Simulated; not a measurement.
**LuReTe4: what a guessed cell relaxes into**

The task: take a trial cell of LuReTe4 to zero force and stress.

Program: an electronic-structure code. Level of theory: DFT PBE, scalar-relativistic, plane waves, PAW. These are calculated values, not measurements.

## Step 1: The structure to begin with

It takes space group F-43m (No. 216, cubic). The conventional cell has a = 8.721 Å, b = 8.721 Å, c = 8.721 Å, α = 90.00°, β = 90.00°, γ = 90.00°. Lu (site symmetry -43m) is surrounded by 12 Te at 3.62 Å and 4 Re at 3.78 Å. Re (site symmetry -43m) is surrounded by 12 Te at 3.61 Å and 4 Lu at 3.78 Å. Around Te (site symmetry 3m) lie 6 Te at 3.07 to 3.10 Å and 3 Re at 3.61 Å and 3 Lu at 3.62 Å.

Structure file:

```
Lu Re Te
1.0
     0.00000    4.36041    4.36041
     4.36041    0.00000    4.36041
     4.36041    4.36041    0.00000
Lu Re Te
1 1 4
Direct
  0.75000 0.75000 0.75000
  0.00000 0.00000 0.00000
  0.87722 0.37426 0.37426
  0.37426 0.37426 0.37426
  0.37426 0.87722 0.37426
  0.37426 0.37426 0.87722
```

Recipe of the guess: species swapped into a database cell of ErCdCu4 (F-43m, No. 216), with Lu on the Er sites, Re on the Cd sites and Te on the Cu sites. The dimensions are guesses.

## Step 2: A first look at the guess

Contents of input.yaml:

```yaml
crystal:
  lattice:
    - [0.0, 4.36040844, 4.36040844]
    - [4.36040844, 0.0, 4.36040844]
    - [4.36040844, 4.36040844, 0.0]
  atoms:
    - { symbol: Lu, position: [0.75, 0.75, 0.75] }
    - { symbol: Re, position: [0.0, 0.0, 0.0] }
    - { symbol: Te, position: [0.87721997, 0.37426001, 0.37426001] }
    - { symbol: Te, position: [0.37426001, 0.37426001, 0.37426001] }
    - { symbol: Te, position: [0.37426001, 0.87721997, 0.37426001] }
    - { symbol: Te, position: [0.37426001, 0.37426001, 0.87721997] }
basis:
  ecutwfc: 420
kpoints:
  mp_grid: { grid: [4, 4, 4] }
hamiltonian:
  xc: pbe
scf:
  occupations: { method: gaussian, width: 0.1 }
  lower_state_search: "off"
output:
  forces: true
  stress: true
  eigenvalues: true
```

On the command line:

```console
$ dft run input.yaml --threads 1 --pin off --max-ram 2048MiB --backend cpu --events-out ev --progress --plain --runs-dir out
```

Standard output:

```text
[... 37 lines left out ...]
SCF 1 converged in 9 iterations: F = -53513.122851 eV  dr2 = 6.02e-9
SCF converged after 9 iterations
Free energy (F): -53513.122851 eV
Harris-Foulkes:  -53513.122851 eV  (|F-HF|=4.03e-9)
Internal energy: -53513.069749 eV  (E = F + TS)
E sigma→0 (E₀):  -53513.096300 eV
Entropy (-TS):   -0.053102 eV (-8.850 meV/atom)
Fermi energy:    12.612873 eV
--- Per-component energies (eV) ---
  E_band       = -1147.309614
  E_kinetic    = 1665.376592
  E_local      = -12436.983127  (includes V_loc(G=0)·N_el)
  E_nonlocal   = -609.658154
  E_hartree    = 6253.738015
  E_xc         = -1111.600014
  E_vxc        = -968.842219  (∫ρ·V_xc dr)
  E_paw        = -34680.415621  (= ΣΔE_a)
  E_vpaw       = -1304.674039  (= ΣTr[D̂ρ^β])
  E_aug_tail   = -0.000727  (compensation charges beyond the density's cutoff)
  E_ewald      = -12593.526713
  E_smearing   = -0.053102  (= −TS)
  E_closure    = 0.000000  (closes the sum)
  Σ components = -53513.122851   (vs F -53513.122851, Δ=0.00e0)
--- Forces (eV/Å), atoms counted from 1 ---
  atom   1  Lu     0.00000000    -0.00000000     0.00000000
  atom   2  Re    -0.00000000     0.00000000    -0.00000000
  atom   3  Te    -0.01940471     0.01940471     0.01940471
  atom   4  Te    -0.01940471    -0.01940471    -0.01940471
  atom   5  Te     0.01940471    -0.01940471     0.01940471
  atom   6  Te     0.01940471     0.01940471    -0.01940471
  max |Σ_I F_I| component: 1.67e-16 eV/Å
--- Stress (GPa, compression-positive) ---
       -1.655227      -0.000000      -0.000000
        0.000000      -1.655227      -0.000000
        0.000000      -0.000000      -1.655227
  P = ⅓ Tr σ = -1.6552 GPa (-16.552 kbar)
--- Band table (eV; the first three rows and the last of 8) ---
  k-point 0: bands = ["-66.9826", "-44.9517", "-28.8232", "-28.8232", "-28.8232", "-25.2824", "-25.2477", "-25.2477", "-25.2477", "-25.2399", "-25.2399", "-25.1801", "-25.1801", "-25.1801", "-25.1523", "-25.1523", "-25.1523", "-25.1400", "-25.1400", "-25.1400", "-25.1258", "-25.1258", "-25.1103", "-25.1103", "-25.1103", "-15.5483", "-15.5483", "-15.5483", "-2.0616", "1.8961", "1.8961", "1.8961", "4.5308", "6.3476", "6.3476", "6.3476", "6.3494", "6.3494", "6.3494", "6.3565", "6.9394", "6.9394", "6.9394", "8.1068", "8.1068", "9.9816", "12.2315", "12.2315", "12.2315", "13.0293", "13.0293", "14.0045", "14.0045", "14.0045", "14.0237", "14.0237", "14.0237", "14.6004", "14.8135", "14.8135", "14.8135", "15.7286", "15.7286"]
  k-point 1: bands = ["-66.9826", "-44.9517", "-28.8232", "-28.8232", "-28.8232", "-25.2746", "-25.2441", "-25.2441", "-25.2430", "-25.2296", "-25.2296", "-25.1924", "-25.1818", "-25.1818", "-25.1607", "-25.1607", "-25.1523", "-25.1401", "-25.1375", "-25.1375", "-25.1267", "-25.1267", "-25.1159", "-25.1159", "-25.1103", "-15.5487", "-15.5483", "-15.5483", "-1.8088", "0.9195", "1.8191", "1.8191", "5.4161", "6.3423", "6.3441", "6.3441", "6.3482", "6.3482", "6.3495", "6.3560", "7.2385", "7.2683", "7.2683", "8.4321", "8.4321", "10.9531", "11.6212", "11.6551", "11.6551", "12.6691", "12.7147", "12.7147", "12.9837", "12.9837", "13.5255", "14.0768", "14.4679", "14.4679", "14.7657", "14.7657", "15.3452", "15.7995", "15.7995"]
  k-point 2: bands = ["-66.9826", "-44.9517", "-28.8232", "-28.8232", "-28.8232", "-25.2675", "-25.2431", "-25.2431", "-25.2241", "-25.2182", "-25.2021", "-25.2021", "-25.1971", "-25.1971", "-25.1707", "-25.1707", "-25.1523", "-25.1402", "-25.1323", "-25.1323", "-25.1292", "-25.1292", "-25.1218", "-25.1218", "-25.1103", "-15.5491", "-15.5484", "-15.5484", "-1.4059", "0.0595", "1.7474", "1.7474", "5.6455", "6.3436", "6.3436", "6.3453", "6.3453", "6.3497", "6.3508", "6.3529", "7.5085", "7.5085", "8.9935", "9.6887", "9.6887", "9.9128", "9.9128", "10.0563", "10.9119", "12.3522", "12.4067", "12.4067", "12.8699", "12.8699", "13.8473", "14.1320", "14.1627", "14.1627", "15.3098", "15.3098", "15.5952", "15.6441", "15.6441"]
  k-point 7: bands = ["-66.9826", "-44.9517", "-28.8232", "-28.8232", "-28.8232", "-25.2480", "-25.2445", "-25.2342", "-25.2335", "-25.2081", "-25.2077", "-25.2048", "-25.2038", "-25.1810", "-25.1790", "-25.1692", "-25.1691", "-25.1363", "-25.1359", "-25.1305", "-25.1295", "-25.1269", "-25.1255", "-25.1194", "-25.1193", "-15.5489", "-15.5488", "-15.5486", "-0.7779", "-0.6654", "1.5675", "1.5766", "6.3366", "6.3427", "6.3435", "6.3464", "6.3477", "6.3504", "6.3522", "7.3520", "7.3836", "7.5794", "7.6125", "9.6003", "9.6273", "9.9367", "10.0063", "11.6560", "12.0532", "12.1328", "12.2983", "12.3726", "12.5260", "12.5421", "12.9819", "13.1506", "13.9768", "14.1434", "14.9653", "15.1205", "15.3157", "15.7128", "16.1174"]
```

Wall time 10 s (1 thread of Arm Neoverse V1, shared host); peak memory 0.43 GiB.

The probe gives pressure -1.7 GPa, largest force 0.03 eV/Å, gap on this mesh none (metal). The coarse relaxation is skipped.

## Step 3: Spin check on a coarse mesh

Changes to input.yaml since step 2:

```diff
@@ -7,3 +7,3 @@
     - { symbol: Lu, position: [0.75, 0.75, 0.75] }
-    - { symbol: Re, position: [0.0, 0.0, 0.0] }
+    - { symbol: Re, position: [0.0, 0.0, 0.0], spin: 1.0 }
     - { symbol: Te, position: [0.87721997, 0.37426001, 0.37426001] }
@@ -25 +25,4 @@
   eigenvalues: true
+  populations: true
+magnetization:
+  spin_polarized: true
```

On the command line:

```console
$ dft run input.yaml --threads 1 --pin off --max-ram 2048MiB --backend cpu --events-out ev --progress --plain --runs-dir out
```

Standard output:

```text
[... 54 lines left out ...]
SCF 1 converged in 19 iterations: F = -53513.488615 eV  dr2 = 1.25e-9
SCF converged after 19 iterations
Magnetization: 3.4539 μB (53.7269 up, 50.2731 down)
Absolute magnetization: 3.8563 μB (∫|ρ↑−ρ↓|, with the PAW one-centre terms)
Spin contamination: 0.4570 ħ² per cell (⟨S²⟩ above its minimum at these occupations)
Per-site moments (μB) at R_I (Å): [(-0.07991817782490224, 1.4921866475178818), (3.3056554760205716, 1.4905814125506311), (0.006406758580897542, 1.2643214260953937), (0.006406758580897263, 1.2643214260953937), (0.006406758580897761, 1.2643214260953937), (0.006406758580897488, 1.2643214260953937)]
Free energy (F): -53513.488615 eV
Harris-Foulkes:  -53513.488615 eV  (|F-HF|=6.11e-10)
Internal energy: -53513.450868 eV  (E = F + TS)
E sigma→0 (E₀):  -53513.469741 eV
Entropy (-TS):   -0.037747 eV (-6.291 meV/atom)
Fermi energy:    12.783764 eV
--- Per-component energies (eV) ---
  E_band       = -1140.512080
  E_kinetic    = 1669.845985
  E_local      = -12447.942884  (includes V_loc(G=0)·N_el)
  E_nonlocal   = -608.686310
  E_hartree    = 6262.038602
  E_xc         = -1114.060155
  E_vxc        = -972.162134  (∫ρ·V_xc dr)
  E_paw        = -34681.118664  (= ΣΔE_a)
  E_vpaw       = -1305.644541  (= ΣTr[D̂ρ^β])
  E_aug_tail   = -0.000728  (compensation charges beyond the density's cutoff)
  E_ewald      = -12593.526713
  E_smearing   = -0.037747  (= −TS)
  E_closure    = -0.000000  (closes the sum)
  Σ components = -53513.488615   (vs F -53513.488615, Δ=0.00e0)
--- Forces (eV/Å), atoms counted from 1 ---
  atom   1  Lu     0.00000000    -0.00000000     0.00000000
  atom   2  Re    -0.00000000     0.00000000     0.00000000
  atom   3  Te     0.00415181    -0.00415181    -0.00415181
  atom   4  Te     0.00415181     0.00415181     0.00415181
  atom   5  Te    -0.00415181     0.00415181    -0.00415181
  atom   6  Te    -0.00415181    -0.00415181     0.00415181
  max |Σ_I F_I| component: 1.03e-16 eV/Å
--- Stress (GPa, compression-positive) ---
        1.570109      -0.000000       0.000000
        0.000000       1.570109      -0.000000
        0.000000      -0.000000       1.570109
  P = ⅓ Tr σ = 1.5701 GPa (15.701 kbar)
--- Band table (eV; the first three rows and the last of 16) ---
  k-point 0 ↑: bands = ["-67.7598", "-44.9267", "-29.8232", "-29.8232", "-29.8232", "-25.1023", "-25.0639", "-25.0639", "-25.0639", "-25.0538", "-25.0538", "-24.9979", "-24.9979", "-24.9979", "-24.9651", "-24.9651", "-24.9651", "-24.9375", "-24.9375", "-24.9375", "-24.9240", "-24.9240", "-24.9091", "-24.9091", "-24.9091", "-15.5193", "-15.5193", "-15.5193", "-1.9482", "2.0281", "2.0281", "2.0281", "4.6389", "6.3660", "6.3660", "6.3660", "6.3678", "6.3678", "6.3678", "6.3737", "6.9899", "6.9899", "6.9899", "8.0680", "8.0680", "9.5886", "11.3153", "11.3153", "11.3153", "11.9518", "11.9518", "13.7445", "13.7445", "13.7445", "14.1433", "14.1433", "14.1433", "14.2837", "14.9043", "14.9043", "14.9043", "15.7885", "15.7885"]
  k-point 1 ↑: bands = ["-67.7598", "-44.9267", "-29.8232", "-29.8232", "-29.8232", "-25.0943", "-25.0599", "-25.0599", "-25.0595", "-25.0442", "-25.0442", "-25.0102", "-24.9994", "-24.9994", "-24.9743", "-24.9743", "-24.9651", "-24.9376", "-24.9351", "-24.9351", "-24.9249", "-24.9249", "-24.9139", "-24.9139", "-24.9091", "-15.5197", "-15.5193", "-15.5193", "-1.6932", "1.0435", "1.9489", "1.9489", "5.5122", "6.3604", "6.3626", "6.3626", "6.3666", "6.3666", "6.3680", "6.3736", "7.2466", "7.3159", "7.3159", "8.4134", "8.4134", "10.5129", "10.9872", "10.9924", "10.9924", "11.7559", "11.7559", "12.5561", "12.6885", "12.6885", "13.2304", "14.1987", "14.3463", "14.3463", "14.7715", "14.7715", "15.2701", "15.8350", "15.8350"]
  k-point 2 ↑: bands = ["-67.7598", "-44.9267", "-29.8232", "-29.8232", "-29.8232", "-25.0867", "-25.0585", "-25.0585", "-25.0410", "-25.0362", "-25.0182", "-25.0182", "-25.0126", "-25.0126", "-24.9859", "-24.9859", "-24.9651", "-24.9377", "-24.9305", "-24.9305", "-24.9266", "-24.9266", "-24.9194", "-24.9194", "-24.9091", "-15.5201", "-15.5194", "-15.5194", "-1.2860", "0.1770", "1.8754", "1.8754", "5.7026", "6.3621", "6.3621", "6.3638", "6.3638", "6.3681", "6.3699", "6.3702", "7.5600", "7.5600", "8.9211", "9.5965", "9.5965", "9.8575", "9.8575", "10.1520", "10.4291", "11.4186", "11.4186", "11.6069", "12.0226", "12.0226", "13.7500", "14.2114", "14.2114", "14.2566", "15.2780", "15.2780", "15.4505", "15.6692", "15.6692"]
  k-point 7 ↓: bands = ["-66.3982", "-44.9452", "-28.0264", "-28.0264", "-28.0264", "-25.0637", "-25.0599", "-25.0452", "-25.0442", "-25.0220", "-25.0186", "-25.0179", "-25.0160", "-24.9933", "-24.9907", "-24.9792", "-24.9792", "-24.9342", "-24.9337", "-24.9284", "-24.9274", "-24.9245", "-24.9231", "-24.9171", "-24.9171", "-15.5510", "-15.5509", "-15.5507", "-0.6513", "-0.5327", "1.6939", "1.7070", "6.3500", "6.3554", "6.3563", "6.3582", "6.3599", "6.3620", "6.3636", "7.4712", "7.4966", "7.6859", "7.7495", "9.7224", "9.7775", "10.0392", "10.1688", "12.1292", "12.2448", "12.6308", "12.7464", "12.9094", "12.9972", "13.0447", "13.2844", "13.6348", "14.1233", "14.6288", "15.2323", "15.2676", "15.4065", "15.7573", "16.2832"]
--- Löwdin populations: 6 sites ---
  site symbol       q [e]    m [muB]
     0     Lu     24.8631    -0.1278
     1     Re     14.9677     3.5824
     2     Te     15.8886    -0.0007
     3     Te     15.8886    -0.0007
     4     Te     15.8886    -0.0007
     5     Te     15.8886    -0.0007
  spilling = 0.005910 (of n_electrons = 104.000000)
```

It took 38 s on 1 thread of Arm Neoverse V1, shared host; peak memory 0.51 GiB.

Per atom:

```csv
atom,moment in the atom's sphere (μB),Löwdin electrons
Lu1,-0.08,24.86
Re2,3.31,14.97
Te3,0.01,15.89
Te4,0.01,15.89
Te5,0.01,15.89
Te6,0.01,15.89
```

The Löwdin counts miss 0.61 of the 104 electrons, which the atomic orbitals do not span, so they are no charges.

The same cell is solved with trial moments on Re. The largest site moment that stays is 3.31 μB and the cell's total 3.45 μB. The workflow keeps spin only above 0.25 μB on a site, so spin is kept from here on.

(Continued in part 2 of 2.)
